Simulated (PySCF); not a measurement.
# GaBr (SMILES [Ga][Br]) at 6 levels

We compute a comparison of 6 runs (B3LYP/aug-cc-pVTZ, BHLYP/aug-cc-pVTZ, BLYP/aug-cc-pVTZ, M06-2X/aug-cc-pVTZ, M06-L/aug-cc-pVTZ, revPBE/aug-cc-pVTZ) of GaBr. 

Program for the calculation: PySCF 2.14.0.

2 further runs of the same task are left out: 2 set aside as unsound or not needed.

**1. The molecule**

GaBr has 2 atoms, charge 0, and is taken as a singlet. As SMILES, `[Ga][Br]`. Geometry: a GFN2-xTB relaxation, a rough one for these elements and not checked as a minimum.

Bond lengths: Ga1–Br2 2.402 Å.

**2. The energy at B3LYP/aug-cc-pVTZ (run 1)**

calc.py

```python
from pyscf import gto, dft

molecule = gto.M(
    atom='''
Ga     0.000000     0.000000     0.000000
Br     0.000000     0.000000     2.401950
''',
    spin=0,
    basis='aug-cc-pvtz',
    max_memory=1860,
    verbose=4,
)

myscf = dft.RKS(molecule, xc='b3lyp')
myscf.conv_tol = 1e-10
myscf.grids.level = 5
myscf.kernel()
if not myscf.converged:
    myscf = myscf.newton().run(myscf.mo_coeff, myscf.mo_occ)

e_tot = myscf.e_tot
print('E = %.10f Eh' % e_tot)
```

Command:

```bash
$ OMP_NUM_THREADS=1 python calc.py
```

Log:

```text
PySCF version 2.14.0

[... 70 lines left out ...]
converged SCF energy = -4499.24246824267
E = -4499.2424682427 Eh
```

It took 63 s on 1 thread of Intel Xeon at 2.50GHz (Skylake/Cascade Lake), shared host; peak memory 0.61 GiB.

**3. The energy at BHLYP/aug-cc-pVTZ (run 2)**

calc.py

```python
from pyscf import gto, dft

system = gto.M(
    atom=[
    ('Ga', (0.000000, 0.000000, 0.000000)),
    ('Br', (0.000000, 0.000000, 2.401950)),
],
    max_memory=1860,
    spin=0,
    charge=0,
    verbose=3,
    basis='aug-cc-pvtz',
)

ks = dft.RKS(system, xc='bhandhlyp')
ks.conv_tol = 1e-10
ks.grids.level = 5
ks.kernel()
if not ks.converged:
    ks = ks.newton().run(ks.mo_coeff, ks.mo_occ)

energy = ks.e_tot
print('E(%s) = %.9f' % ('BHLYP', energy))
```

Command:

```bash
$ OMP_NUM_THREADS=1 python calc.py
```

Log:

```text
converged SCF energy = -4499.13100069439
E(BHLYP) = -4499.131000694
```

It took 48 s on 1 thread of Intel Xeon at 2.50GHz (Skylake/Cascade Lake), shared host; peak memory 0.61 GiB.

Runs 3 to 5 aren't shown in full; the table further down has their settings and results.

**4. A single-point energy at revPBE/aug-cc-pVTZ (run 6)**

job.py

```python
from pyscf import gto, dft

system = gto.Mole()
system.atom = [
    ('Ga', (0.000000, 0.000000, 0.000000)),
    ('Br', (0.000000, 0.000000, 2.401950)),
]
system.max_memory = 1860
system.basis = 'aug-cc-pvtz'
system.verbose = 3
system.spin = 0
system.charge = 0
system.build()

mf = dft.RKS(system, xc='revpbe')
mf.conv_tol = 1e-10
mf.grids.level = 5
mf.kernel()
if not mf.converged:
    mf = mf.newton().run(mf.mo_coeff, mf.mo_occ)

e_tot = mf.e_tot
print('E = %.10f Eh' % e_tot)
```

Command:

```bash
$ OMP_NUM_THREADS=1 python job.py
```

Log:

```text
converged SCF energy = -4498.79954220522
E = -4498.7995422052 Eh
```

Run time: 54 s. Hardware: 1 thread of Intel Xeon at 2.50GHz (Skylake/Cascade Lake), shared host; peak memory 0.61 GiB.

**5. Overview of the runs**

| run | level | energy (Eh) | dipole moment (D) | HOMO energy (eV) | LUMO energy (eV) | wall time |
| --- | --- | --- | --- | --- | --- | --- |
| 1 | B3LYP/aug-cc-pVTZ | -4499.242468 | 2.74 | -7.23 | -2.11 | 63 s |
| 2 | BHLYP/aug-cc-pVTZ | -4499.131001 | 2.88 | -8.22 | -1.19 | 48 s |
| 3 | BLYP/aug-cc-pVTZ | -4499.265441 | 2.59 | -6.31 | -2.51 | 63 s |
| 4 | M06-2X/aug-cc-pVTZ | -4499.195017 | 2.63 | -8.19 | -1.15 | 68 s |
| 5 | M06-L/aug-cc-pVTZ | -4499.007922 | 2.58 | -6.39 | -2.21 | 73 s |
| 6 | revPBE/aug-cc-pVTZ | -4498.799542 | 2.51 | -6.37 | -2.51 | 54 s |

**6. Outcome**

```
            quantity           value
 run 6: total energy  -4498.79954 Eh
run 6: dipole moment          2.51 D
  run 6: HOMO energy        -6.37 eV
  run 6: LUMO energy        -2.51 eV
run 6: HOMO–LUMO gap         3.86 eV
```

**Reading.** The dipole moment (its size) runs from 2.51 D (revPBE/aug-cc-pVTZ) to 2.88 D (BHLYP/aug-cc-pVTZ). The HOMO–LUMO gap runs from 3.79 eV (BLYP/aug-cc-pVTZ) to 7.03 eV (M06-2X/aug-cc-pVTZ). Totals of different functionals can't be ranked against each other. All runs together took 6.1 min, the longest 73 s.
